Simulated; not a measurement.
# Cs6SbP: a trial structure relaxed, part 4 of 4

Aim: relax Cs6SbP from this start, ZrTiF6 type (Fm-3m, No. 225), and see where it ends.

DFT PBE, scalar-relativistic, plane waves, PAW. Earlier steps stand in the parts before.

## Step 5: Changing settings: occupations.width 0.2

Contents of input.yaml:

```yaml
crystal:
  lattice:
    - [0.0, 7.3479762653, 7.3479762653]
    - [7.3479762653, 0.0, 7.3479762653]
    - [7.3479762653, 7.3479762653, 0.0]
  atoms:
    - { symbol: Cs, position: [0.2600020989, 0.2600020989, 0.7399979011] }
    - { symbol: Cs, position: [0.7399979011, 0.7399979011, 0.2600020989] }
    - { symbol: Cs, position: [0.7399979011, 0.2600020989, 0.2600020989] }
    - { symbol: Cs, position: [0.2600020989, 0.7399979011, 0.7399979011] }
    - { symbol: Cs, position: [0.2600020989, 0.7399979011, 0.2600020989] }
    - { symbol: Cs, position: [0.7399979011, 0.2600020989, 0.7399979011] }
    - { symbol: Sb, position: [0.0, 0.0, 0.0] }
    - { symbol: P, position: [0.5, 0.5, 0.5] }
basis:
  ecutwfc: 420
kpoints:
  mp_grid: { grid: [6, 6, 6] }
hamiltonian:
  xc: pbe
scf:
  occupations: { method: gaussian, width: 0.2 }
output:
  forces: true
  eigenvalues: true
  stress: true
```

The run is started by

```
> dft run input.yaml --threads 1 --pin off --max-ram 2560MiB --backend cpu --events-out ev --progress --plain --runs-dir out
```

The program printed, shortened:

```text
Warning: RAYON_NUM_THREADS=1 ignored (pool sized by the plan → 1); use --threads N
[...]
Pseudopotentials: kind: paw
Pseudopotential: Cs, paw, valence charge 9, recommended cutoff 420 eV (normal), Cs.paw
Pseudopotential: Sb, paw, valence charge 15, recommended cutoff 420 eV (normal), Sb.paw
Pseudopotential: P, paw, valence charge 5, recommended cutoff 420 eV (normal), P.paw
Functional definition: PBE
[...]
Crystal: 8 atoms, lattice volume = 793.475 Å³
[...]
  atom   5  Cs    -0.00000000    -0.00164757     0.00000000
  atom   6  Cs     0.00000000     0.00164757     0.00000000
  atom   7  Sb    -0.00000000    -0.00000000     0.00000000
  atom   8  P      0.00000000    -0.00000000    -0.00000000
[...]
--- Stress (GPa, compression-positive) ---
       -0.011463       0.000000       0.000000
       -0.000000      -0.011463      -0.000000
        0.000000       0.000000      -0.011463
  P = ⅓ Tr σ = -0.0115 GPa (-0.115 kbar)
--- Band table (eV; the first three rows and the last of 16) ---
[...]
```

Wall time 62 s (1 thread of Arm Neoverse V1, shared host); peak memory 1 GiB.

```tsv
run	ending	energy change	pressure (GPa)	gap (eV)	force (eV/Å)	cycles	time
step 4	converged	0	0.0	0.00	0.00	-	6.2 min
variant	converged	-0.2 meV/atom (σ→0)	0.0	0.00	0.00	8	62 s
```

Changing the smearing hardly moves the energy: -0.2 meV/atom.

## Step 6: Results

This closing draws on all 4 parts. Changes of volume or cell count from the first structure of part 1.

Formation energies count from the elements, computed with the same settings in runs not shown here.

```
                          quantity                                                                         value
               cell (conventional)  a = 14.696 Å, b = 14.696 Å, c = 14.696 Å, α = 90.00°, β = 90.00°, γ = 90.00°
                       space group                                                               Fm-3m (No. 225)
                            volume                                                                 99.18 Å³/atom
                   gap on the mesh                                                                  none (metal)
formation energy from the elements                                                                -0.143 eV/atom
```

The space group stayed Fm-3m, and from the first guess the volume went from 53.53 to 99.18 Å³/atom. With -0.14 eV/atom it lies under the elements, which doesn't yet make it stable against other compounds of them. The runs treat Sb without spin-orbit coupling.
